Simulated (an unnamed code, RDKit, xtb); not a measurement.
# Isomers of C4H8OSe, a sample narrowed down, part 2 of 2

Which of a sample of isomers of C4H8OSe is the most stable in the gas at 298.15 K, and what are its properties? The sample is small against all isomers, and the most stable one of this formula need not be in it.

xtb, the unnamed code and PySCF; isolated molecules. Earlier steps stand in the parts before.

## (9) Energies at the top level

Single points at CCSD(T)/def2-SVP + MP2/def2-TZVPP - MP2/def2-SVP on the refined geometries decide the order.

c832c, CCSD(T)/def2-SVP:

Input file input.yaml:

```yaml
crystal:
  periodic: [false, false, false]
  atoms:
    - {symbol: C, position_ang: [-1.505385, 1.897549, 1.243794]}
    - {symbol: C, position_ang: [-0.809736, 2.149863, -0.071804]}
    - {symbol: C, position_ang: [-1.644023, 1.937824, -1.325557]}
    - {symbol: C, position_ang: [-0.997450, 2.477828, -2.586939]}
    - {symbol: O, position_ang: [0.349862, 2.504171, -0.132175]}
    - {symbol: Se, position_ang: [-0.914079, 4.444727, -2.663730]}
    - {symbol: H, position_ang: [-2.139110, 0.997684, 1.205261]}
    - {symbol: H, position_ang: [-2.173773, 2.750380, 1.453850]}
    - {symbol: H, position_ang: [-0.767916, 1.818677, 2.052981]}
    - {symbol: H, position_ang: [-2.653837, 2.357319, -1.170428]}
    - {symbol: H, position_ang: [-1.790428, 0.841105, -1.414417]}
    - {symbol: H, position_ang: [0.028314, 2.098458, -2.694698]}
    - {symbol: H, position_ang: [-1.570394, 2.187486, -3.479588]}
    - {symbol: H, position_ang: [0.159648, 4.534610, -1.663839]}
basis:
  gaussian: {orbitals: def2-SVP}
correlation: {method: ccsd_t, frozen_orbitals: {H: 0, O: 1, Se: 9, C: 1}}
```

Command:

```sh
dft run input.yaml --threads 4 --pin off --max-ram 7830MiB --events-out events.jsonl --progress --plain --runs-dir runs
```

What it wrote (excerpt; [...] marks lines left out):

```text
Warning: RAYON_NUM_THREADS=4 ignored (pool sized by the plan → 4); use --threads N
Functional definition: HF
  name "HF"
[...]
1437 factors; integrals over basis functions are off by at most 1.4e-3 eV
[...]
mean field -71575.87491893 eV, -2630.3648874000 hartree, gradient 2.1e-6 eV, S^2 0.000000; 0 other end points of the search recorded, 0 dependent functions left out
14 core orbitals not correlated: weight in the atoms' cores, before any rotation towards them, 1.000 or more for the frozen orbitals, at most 0.000 for the correlated occupied ones
reference -71575.87491893 eV, -2630.3648874000 hartree; 23, 23 occupied and 105, 105 virtual orbitals, 1437 factors
second order -26.55839792 eV of doubles, -0.00000000 eV of singles
cycle   1  -27.08262406 eV  change   -5.2e-1 eV  update   1.2e-1
[...]
cycle   9  -27.96855479 eV  change   -3.1e-5 eV  update   2.8e-5
perturbative correction -0.88323491 eV, -0.0324582842 hartree
Total energy: -71604.72670863 eV, -2631.4251711150 hartree
```

Wall time 31 s (4 threads of Arm Neoverse V1, shared host); peak memory 1.2 GiB.

## (10) c832c at MP2/def2-TZVPP

input.yaml: that of step 9 with these lines changed.

```diff
@@ -18,3 +18,3 @@
 basis:
-  gaussian: {orbitals: def2-SVP}
-correlation: {method: ccsd_t, frozen_orbitals: {H: 0, O: 1, Se: 9, C: 1}}
+  gaussian: {orbitals: def2-TZVPP}
+correlation: {method: mp2, frozen_orbitals: {H: 0, O: 1, Se: 9, C: 1}}
```

Command:

```sh
dft run input.yaml --threads 4 --pin off --max-ram 7830MiB --events-out events.jsonl --progress --plain --runs-dir runs
```

What it wrote:

```text
Warning: RAYON_NUM_THREADS=4 ignored (pool sized by the plan → 4); use --threads N
[... 2 set-up lines as earlier in the session ...]
  exchange = exact_x
  correlation = 0
1905 factors; integrals over basis functions are off by at most 1.2e-3 eV
mean field evaluation 1: about -71586.1591 eV, gradient 4.3e1 eV
mean field evaluation 2: about -71586.4780 eV, gradient 4.3e1 eV
mean field evaluation 4: about -71590.9917 eV, gradient 6.2e0 eV
mean field evaluation 8: about -71591.1216 eV, gradient 5.3e-1 eV
mean field evaluation 16: about -71591.1237 eV, gradient 3.0e-6 eV
mean field -71591.12371499 eV, -2630.9252703192 hartree, gradient 3.0e-6 eV, S^2 0.000000; 0 other end points of the search recorded, 0 dependent functions left out
14 core orbitals not correlated: weight in the atoms' cores, before any rotation towards them, 1.000 or more for the frozen orbitals, at most 0.000 for the correlated occupied ones
reference -71591.12371499 eV, -2630.9252703192 hartree; 23, 23 occupied and 278, 278 virtual orbitals, 1905 factors
second order -32.20771986 eV of doubles, -0.00000000 eV of singles
Total energy: -71623.33143484 eV, -2632.1088821928 hartree
```

It took 8.1 s on 4 threads of Arm Neoverse V1, shared host; peak memory 1.1 GiB.

## (11) c715b at CCSD(T)/def2-SVP

Input file input.yaml:

```yaml
crystal:
  periodic: [false, false, false]
  atoms:
    - {symbol: C, position_ang: [3.826311, -2.142952, 0.900470]}
    - {symbol: C, position_ang: [1.033651, -1.988974, 0.022862]}
    - {symbol: C, position_ang: [0.996872, -0.535386, 0.437652]}
    - {symbol: C, position_ang: [-0.100247, -0.127697, 1.392663]}
    - {symbol: O, position_ang: [1.836040, 0.245734, 0.030529]}
    - {symbol: Se, position_ang: [2.114318, -2.954834, 1.360732]}
    - {symbol: H, position_ang: [4.539425, -2.451704, 1.677329]}
    - {symbol: H, position_ang: [4.168373, -2.502139, -0.080170]}
    - {symbol: H, position_ang: [3.731009, -1.048401, 0.891796]}
    - {symbol: H, position_ang: [1.503453, -2.102843, -0.964915]}
    - {symbol: H, position_ang: [0.045096, -2.472493, 0.040850]}
    - {symbol: H, position_ang: [-0.208863, -0.858241, 2.208672]}
    - {symbol: H, position_ang: [0.108392, 0.870743, 1.797907]}
    - {symbol: H, position_ang: [-1.059172, -0.099944, 0.846589]}
basis:
  gaussian:
    orbitals: def2-SVP
correlation:
  method: ccsd_t
  frozen_orbitals: {H: 0, O: 1, Se: 9, C: 1}
```

Command:

```sh
dft run input.yaml --threads 4 --pin off --max-ram 7830MiB --events-out events.jsonl --progress --plain --runs-dir runs
```

What it wrote (excerpt; [...] marks lines left out):

```text
Warning: RAYON_NUM_THREADS=4 ignored (pool sized by the plan → 4); use --threads N
[... 2 set-up lines as earlier in the session ...]
[...]
1439 factors; integrals over basis functions are off by at most 1.3e-3 eV
[...]
mean field -71575.71959344 eV, -2630.3591792937 hartree, gradient 2.6e-6 eV, S^2 0.000000; 0 other end points of the search recorded, 0 dependent functions left out
14 core orbitals not correlated: weight in the atoms' cores, before any rotation towards them, 1.000 or more for the frozen orbitals, at most 0.000 for the correlated occupied ones
reference -71575.71959344 eV, -2630.3591792937 hartree; 23, 23 occupied and 105, 105 virtual orbitals, 1439 factors
second order -26.58389781 eV of doubles, -0.00000000 eV of singles
cycle   1  -27.05219827 eV  change   -4.7e-1 eV  update   1.2e-1
[...]
cycle   9  -27.94915724 eV  change   -3.0e-5 eV  update   3.7e-5
perturbative correction -0.89861802 eV, -0.0330236032 hartree
Total energy: -71604.56736871 eV, -2631.4193154809 hartree
```

It took 31 s on 4 threads of Arm Neoverse V1, shared host; peak memory 1.2 GiB.

## (12) Free energies and the winner

Energies in kcal/mol from c832c; G adds the thermal terms to the CCSD(T)/def2-SVP + MP2/def2-TZVPP - MP2/def2-SVP energy. The columns left of the relaxed level are at the tight-binding geometries.

```
label             SMILES     spin  GFN2-xTB  HF/STO-3G  r2SCAN-D4/def2-SVP  r2SCAN-D4/def2-SVP, relaxed  HF/def2-SVP  MP2/def2-SVP  CCSD(T)/def2-SVP + MP2/def2-TZVPP - MP2/def2-SVP    G  share at equilibrium     T1
c832c      CC(=O)CC[SeH]  singlet       0.0        0.0                 0.0                          0.0          0.0           0.0                                               0.0  0.0                58.6 %  0.011
c715b       C[Se]CC(C)=O  singlet       2.2       -3.5                 0.6                          1.7          3.6           3.0                                              -0.4  0.2                41.4 %  0.012
c204b  CC[C@H]([SeH])C=O  singlet       8.5        6.9                 5.1                          5.8          7.4           4.4                                               5.2  5.0               < 0.1 %  0.011
c688d         CC[Se]CC=O  singlet      11.4        4.7                 7.2                          8.2         11.2           8.6                                               5.5  6.6               < 0.1 %  0.012
c225c  C[C@H]([SeH])CC=O  singlet       9.4        6.4                 8.5                          9.6          9.3           7.3                                               7.4  7.0               < 0.1 %  0.011
```

Lowest found: c832c, `CC(=O)CC[SeH]`, a singlet. Bond lengths: C1–C2 1.509 Å, C2–C3 1.521 Å, C3–C4 1.517 Å, C2–O5 1.214 Å, C4–Se6 1.970 Å, C1–H7 1.101 Å, C1–H8 1.104 Å, C1–H9 1.098 Å, C3–H10 1.104 Å, C3–H11 1.110 Å, C4–H12 1.099 Å, C4–H13 1.100 Å, Se6–H14 1.470 Å. Some angles: C1–C2–C3 116.3°, C1–C2–O5 122.2°, C3–C2–O5 121.6°, C2–C3–C4 113.7°, C3–C4–Se6 113.9°, C2–C1–H7 111.8°, C2–C1–H8 108.4°, C2–C1–H9 110.2°, C2–C3–H10 109.4°, C2–C3–H11 106.0°.

```xyz
14

C    -1.5054    1.8975    1.2438
C    -0.8097    2.1499   -0.0718
C    -1.6440    1.9378   -1.3256
C    -0.9974    2.4778   -2.5869
O     0.3499    2.5042   -0.1322
Se   -0.9141    4.4447   -2.6637
H    -2.1391    0.9977    1.2053
H    -2.1738    2.7504    1.4539
H    -0.7679    1.8187    2.0530
H    -2.6538    2.3573   -1.1704
H    -1.7904    0.8411   -1.4144
H     0.0283    2.0985   -2.6947
H    -1.5704    2.1875   -3.4796
H     0.1596    4.5346   -1.6638
```

## (13) Summary of results

What follows sums up all 2 parts.

| quantity | value |
| --- | --- |
| lowest structure found | CC(=O)CC[SeH], singlet |
| next finalist | C[Se]CC(C)=O, singlet, 0.2 kcal/mol higher in G |
| share at equilibrium, among the finalists | 58.6 % |
| funnel | 43 starts, 41 minima at GFN2-xTB, 18 screening runs, 6 relaxed, 5 ranked |

**Reading.** The search ends on `CC(=O)CC[SeH]`. Its margin of 0.2 kcal/mol is inside the likely error of CCSD(T)/def2-SVP + MP2/def2-TZVPP - MP2/def2-SVP with harmonic terms (about 1.5 kcal/mol), so the order of the first two is not settled. The thermal terms turn the order: in electronic energy alone `C[Se]CC(C)=O` is lowest. They come from GFN2-xTB, so the order rests on a rough term. r2SCAN-D4/def2-SVP, r2SCAN-D4/def2-SVP, relaxed, HF/def2-SVP and MP2/def2-SVP already put its bonding pattern lowest among the structures in one piece; GFN2-xTB and HF/STO-3G favour the singlet [SeH][C@@H]1CCOC1 (c927b, not a finalist). 20 minima inside the window were never screened. The search is not exhaustive (a finite list of starts, one conformer a finalist), so a lower isomer can't be ruled out. Only 14 drawn patterns were tried, so whole families of isomers are missing, and the result ranks this sample alone. The lowest isomer need not be the one that is made and kept in a bottle, which depends on barriers.
